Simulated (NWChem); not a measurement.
# the pair BNH4···CH4O, step by step

Aim: a single-point energy (singlet CH8BNO, SVWN5/pcseg-1), then a single-point energy (singlet BNH4, SVWN5/pcseg-1), then the energy (singlet CH4O, SVWN5/pcseg-1), then a single-point energy (singlet BNH4, SVWN5/pcseg-1), then the energy (singlet CH4O, SVWN5/pcseg-1) of CH8BNO and its partners. 

The results are computed with NWChem 7.3.0.

### 1 The molecule

The species is CH8BNO (12 atoms), meant as a singlet with charge 0. The two molecules were placed rigidly side by side, at 1.1 times their contact distance; the pair isn't optimised.

Bond lengths: B1–N2 1.385 Å, C7–O8 1.409 Å, B1–H3 1.197 Å, B1–H4 1.197 Å, N2–H5 1.006 Å, N2–H6 1.006 Å, C7–H9 1.090 Å, C7–H10 1.097 Å, C7–H11 1.097 Å, O8–H12 0.959 Å. Some angles: B1–N2–H5 123.2°, B1–N2–H6 123.2°, N2–B1–H3 119.0°, N2–B1–H4 119.0°, C7–O8–H12 108.5°, O8–C7–H9 107.0°, O8–C7–H10 112.4°, O8–C7–H11 112.4°, H5–N2–H6 113.5°, H3–B1–H4 122.0°.

### 2 The energy at SVWN5/pcseg-1 (run 1)

ch8bno.nw

```
start ch8bno
title "CH8BNO"
memory total 2200 mb
geometry noautosym nocenter noautoz
 B       -0.135220      -0.668970      -0.017930
 N        0.139080       0.688030       0.018470
 H        0.218780      -1.357370       0.895170
 H       -0.719020      -1.118070      -0.961530
 H       -0.128620       1.324330      -0.713130
 H        0.624980       1.132030       0.778970
 C        0.227670      -1.000100       4.676620
 O       -0.802220      -1.012730       3.715050
 H        1.136700      -1.334650       4.175870
 H        0.028310      -1.682830       5.511960
 H        0.410870       0.003580       5.080020
 H       -1.614560      -0.723110       4.134670
end
basis "ao basis" spherical bse
 * library pcseg-1
end
dft
 xc slater vwn_5
 mult 1
 grid fine
 convergence energy 1e-08
 iterations 100
 mulliken
 print low
end
task dft energy
```

Started as:

```bash
$ nwchem ch8bno.nw > ch8bno.out
```

What it wrote:

```text
[...]
 d= 0,ls=0.0,diis     1   -195.9388042921 -3.03D+02  1.18D-02  8.89D-01     0.8
[...]
 d= 0,ls=0.0,diis    11   -196.0112465352 -1.77D-09  1.07D-07  1.88D-10     5.6
         Total DFT energy =     -196.011246535172
      One electron energy =     -479.092728300375
           Coulomb energy =      202.336615028311
    Exchange-Corr. energy =      -26.206765803269
 Nuclear repulsion energy =      106.951632540160
[...]
      Total Density - Mulliken Population Analysis
     ---------------------------------------------
    Atom       Charge   Shell Charges
 -----------   ------   -------------------------------------------------------
    1 B    5     5.09   1.99  0.64  0.34  1.63  0.45  0.04
    2 N    7     7.34   1.99  0.81  0.58  2.55  1.39  0.01
    3 H    1     0.98   0.74  0.23  0.01
    4 H    1     1.00   0.75  0.25  0.01
    5 H    1     0.80   0.71  0.06  0.03
    6 H    1     0.80   0.70  0.06  0.03
    7 C    6     6.13   1.99  0.73  0.40  2.15  0.81  0.05
    8 O    8     8.44   1.99  0.89  0.88  2.96  1.71  0.02
    9 H    1     0.86   0.74  0.11  0.02
   10 H    1     0.89   0.75  0.13  0.02
[...]
```

Run time: 6.3 s. Hardware: 1 thread of AMD EPYC 9R45 (Zen 5), shared host; peak memory 0.12 GiB.

### 3 BNH4: the energy at SVWN5/pcseg-1 (run 2)

input.nw

```
start input
title "BH4N"
memory stack 880 mb heap 220 mb global 1100 mb

geometry noautosym nocenter noautoz
   B       -0.135220      -0.668970      -0.017930
   N        0.139080       0.688030       0.018470
   H        0.218780      -1.357370       0.895170
   H       -0.719020      -1.118070      -0.961530
   H       -0.128620       1.324330      -0.713130
   H        0.624980       1.132030       0.778970
end

basis spherical bse
   * library pcseg-1
end

dft
   xc slater vwn_5
   grid fine
   convergence energy 1e-08
   iterations 100
   mulliken
   print low
end

task dft
```

Started as:

```bash
$ nwchem input.nw > input.out
```

What it wrote:

```text
[...]
 d= 0,ls=0.0,diis     1    -81.2174650759 -1.14D+02  1.33D-02  3.50D-01     0.2
[...]
 d= 0,ls=0.0,diis     8    -81.2487083152 -4.02D-09  1.62D-07  1.55D-11     0.9
         Total DFT energy =      -81.248708315212
      One electron energy =     -173.381715135804
           Coulomb energy =       71.479920649450
    Exchange-Corr. energy =      -11.663009217538
 Nuclear repulsion energy =       32.316095388681
[...]
      Total Density - Mulliken Population Analysis
     ---------------------------------------------
    Atom       Charge   Shell Charges
 -----------   ------   -------------------------------------------------------
    1 B    5     5.08   1.99  0.64  0.34  1.63  0.44  0.04
    2 N    7     7.34   1.99  0.81  0.58  2.55  1.39  0.01
    3 H    1     1.00   0.75  0.24  0.01
    4 H    1     1.00   0.75  0.24  0.01
    5 H    1     0.80   0.70  0.06  0.03
    6 H    1     0.80   0.70  0.06  0.03
[...]
```

It took 1.4 s on 1 thread of AMD EPYC 9R45 (Zen 5), shared host; peak memory 0.12 GiB.

### 4 CH4O: a single-point energy at SVWN5/pcseg-1 (run 3)

mymol.nw

```
start mymol
title "CH4O SVWN5"
memory 2200 mb

geometry units au noautosym nocenter noautoz
  C      0.43023395    -1.88991510     8.83753099
  O     -1.51597609    -1.91378234     7.02042704
  H      2.14805169    -2.52212297     7.89125063
  H      0.05349815    -3.18008781    10.41609481
  H      0.77643177     0.00676522     9.59984651
  H     -3.05107621    -1.36647986     7.81339392
end

basis spherical bse
  * library pcseg-1
end

dft
  xc slater vwn_5
  grid fine
  convergence energy 1e-08
  maxiter 100
  mulliken
  print low
end

task dft energy
```

Started as:

```bash
$ nwchem mymol.nw > mymol.out
```

What it wrote:

```text
[...]
 d= 0,ls=0.0,diis     1   -114.7212842097 -1.55D+02  1.78D-02  5.34D-01     0.2
[...]
 d= 0,ls=0.0,diis     8   -114.7615635179 -3.60D-09  3.46D-06  5.14D-08     0.9
         Total DFT energy =     -114.761563517871
      One electron energy =     -237.167710917921
           Coulomb energy =       96.494058781483
    Exchange-Corr. energy =      -14.545926075846
 Nuclear repulsion energy =       40.458014694413
[...]
      Total Density - Mulliken Population Analysis
     ---------------------------------------------
    Atom       Charge   Shell Charges
 -----------   ------   -------------------------------------------------------
    1 C    6     6.13   1.99  0.73  0.40  2.15  0.81  0.05
    2 O    8     8.45   1.99  0.89  0.88  2.96  1.72  0.02
    3 H    1     0.86   0.74  0.11  0.02
    4 H    1     0.89   0.75  0.13  0.02
    5 H    1     0.89   0.75  0.13  0.02
    6 H    1     0.77   0.68  0.04  0.05
[...]
```

It took 1.4 s on 1 thread of AMD EPYC 9R45 (Zen 5), shared host; peak memory 0.12 GiB.

### 5 BNH4 among ghost functions: the energy at SVWN5/pcseg-1 (with ghost functions) (run 4)

job.nw

```
START job
TITLE "BH4N"
memory 2200 mb

GEOMETRY units bohr noautosym nocenter noautoz
B   -0.25552877  -1.26417009  -0.03388279
N    0.26282311   1.30018827   0.03490324
H    0.41343428  -2.56505755   1.69162613
H   -1.35875088  -2.11284609  -1.81702836
H   -0.24305657   2.50262100  -1.34762039
H    1.18104103   2.13922666   1.47203996
bqC      0.430234    -1.889915     8.837531
bqO     -1.515976    -1.913782     7.020427
bqH      2.148052    -2.522123     7.891251
bqH      0.053498    -3.180088    10.416095
bqH      0.776432     0.006765     9.599847
bqH     -3.051076    -1.366480     7.813394
END

BASIS spherical bse
B library pcseg-1
N library pcseg-1
H library pcseg-1
bqC library C pcseg-1
bqO library O pcseg-1
bqH library H pcseg-1
END

DFT
xc slater vwn_5
grid fine
convergence energy 1e-08
iterations 100
mulliken
print low
END

TASK dft
```

Started as:

```bash
$ nwchem job.nw > job.out
```

What it wrote:

```text
[...]
 d= 0,ls=0.0,diis     1    -81.2174869724 -1.14D+02  6.65D-03  3.50D-01     0.7
[...]
 d= 0,ls=0.0,diis     8    -81.2487384308 -4.04D-09  8.23D-08  1.59D-11     3.9
         Total DFT energy =      -81.248738430805
      One electron energy =     -173.381350280288
           Coulomb energy =       71.479462997963
    Exchange-Corr. energy =      -11.662944183978
 Nuclear repulsion energy =       32.316093035498
[...]
      Total Density - Mulliken Population Analysis
     ---------------------------------------------
    Atom       Charge   Shell Charges
 -----------   ------   -------------------------------------------------------
    1 B    5     5.09   1.99  0.64  0.34  1.63  0.44  0.04
    2 N    7     7.34   1.99  0.81  0.58  2.55  1.39  0.01
    3 H    1     0.99   0.75  0.24  0.01
    4 H    1     0.99   0.75  0.24  0.01
    5 H    1     0.80   0.70  0.06  0.03
    6 H    1     0.80   0.70  0.06  0.03
    7 X    0    -0.00   0.00  0.00 -0.00  0.00  0.00  0.00
    8 X    0    -0.00   0.00  0.00 -0.00  0.00 -0.00 -0.00
    9 X    0     0.00   0.00  0.00  0.00
   10 X    0     0.00   0.00  0.00 -0.00
[...]
```

Wall time 4.5 s (1 thread of AMD EPYC 9R45 (Zen 5), shared host); peak memory 0.12 GiB.

### 6 CH4O among ghost functions: the energy at SVWN5/pcseg-1 (with ghost functions) (run 5)

mol.nw

```
start mol
memory stack 880 mb heap 220 mb global 1100 mb
geometry units atomic noautosym nocenter noautoz
  C    0.43023395  -1.88991510   8.83753099
  O   -1.51597609  -1.91378234   7.02042704
  H    2.14805169  -2.52212297   7.89125063
  H    0.05349815  -3.18008781  10.41609481
  H    0.77643177   0.00676522   9.59984651
  H   -3.05107621  -1.36647986   7.81339392
  bqB     -0.255529    -1.264170    -0.033883
  bqN      0.262823     1.300188     0.034903
  bqH      0.413434    -2.565058     1.691626
  bqH     -1.358751    -2.112846    -1.817028
  bqH     -0.243057     2.502621    -1.347620
  bqH      1.181041     2.139227     1.472040
end
basis spherical bse
  C library pcseg-1
  O library pcseg-1
  H library pcseg-1
  bqB library B pcseg-1
  bqN library N pcseg-1
  bqH library H pcseg-1
end
dft
  xc slater vwn_5
  grid fine
  convergence energy 1e-08
  maxiter 100
  mulliken
  noprint "final vectors analysis"
end
task dft energy
```

Started as:

```bash
$ nwchem mol.nw > mol.out
```

What it wrote:

```text
[...]
          Wavefunction type:  closed shell.
          No. of atoms     :    12
          No. of electrons :    18
[...]
          Charge           :     0
          Spin multiplicity:     1
[...]
          AO basis - number of functions:    96
[...]
              XC Information
              --------------
                        Slater Exchange Functional  1.000 local
                      VWN V Correlation Functional  1.000 local
[...]
 d= 0,ls=0.0,diis     1   -114.7221610658 -1.55D+02  9.21D-03  5.34D-01     0.8
[...]
 d= 0,ls=0.0,diis     8   -114.7626912847 -3.56D-09  1.83D-06  5.50D-08     4.0
         Total DFT energy =     -114.762691284651
      One electron energy =     -237.142189497244
           Coulomb energy =       96.464250868524
    Exchange-Corr. energy =      -14.542767350344
 Nuclear repulsion energy =       40.458014694413
[...]
      Total Density - Mulliken Population Analysis
     ---------------------------------------------
    Atom       Charge   Shell Charges
 -----------   ------   -------------------------------------------------------
    1 C    6     6.13   1.99  0.73  0.40  2.15  0.81  0.05
    2 O    8     8.45   1.99  0.89  0.88  2.96  1.71  0.02
    3 H    1     0.86   0.74  0.11  0.02
    4 H    1     0.89   0.75  0.13  0.02
    5 H    1     0.89   0.75  0.13  0.02
    6 H    1     0.77   0.68  0.04  0.05
    7 X    0     0.01  -0.00 -0.00 -0.00 -0.00  0.01 -0.00
    8 X    0    -0.00   0.00  0.00 -0.00  0.00 -0.00  0.00
    9 X    0     0.01  -0.00  0.01  0.00
   10 X    0     0.00  -0.00  0.00 -0.00
[...]
```

Run time: 4.5 s. Hardware: 1 thread of AMD EPYC 9R45 (Zen 5), shared host; peak memory 0.12 GiB.

### 7 Outcome

| quantity | value |
| --- | --- |
| run 1, SVWN5/pcseg-1: total energy | -196.01125 Eh |
| BNH4: total energy | -81.24871 Eh |
| CH4O: total energy | -114.76156 Eh |
| BNH4 among ghost functions: total energy | -81.24874 Eh |
| CH4O among ghost functions: total energy | -114.76269 Eh |
| CH4O among ghost functions: dipole moment | 1.81 D |
| interaction energy of the rigid parts BNH4 and CH4O (parts in their own basis; closest atoms 3.02 Å apart) | -0.027 eV |
| interaction energy of the rigid parts BNH4 and CH4O (parts in the whole basis, counterpoise; closest atoms 3.02 Å apart) | 0.005 eV |

What this shows: The interaction energy of the rigid parts BNH4 and CH4O (parts in their own basis; closest atoms 3.02 Å apart) is −0.03 eV (−2.6 kJ/mol). Without counterpoise this holds the superposition error of the basis. The interaction energy of the rigid parts BNH4 and CH4O (parts in the whole basis, counterpoise; closest atoms 3.02 Å apart) is 0.00 eV (0.1 kcal/mol). The basis-set superposition error is 3.0 kJ/mol. It is larger than the uncorrected attraction, which is thus an artefact of the basis.
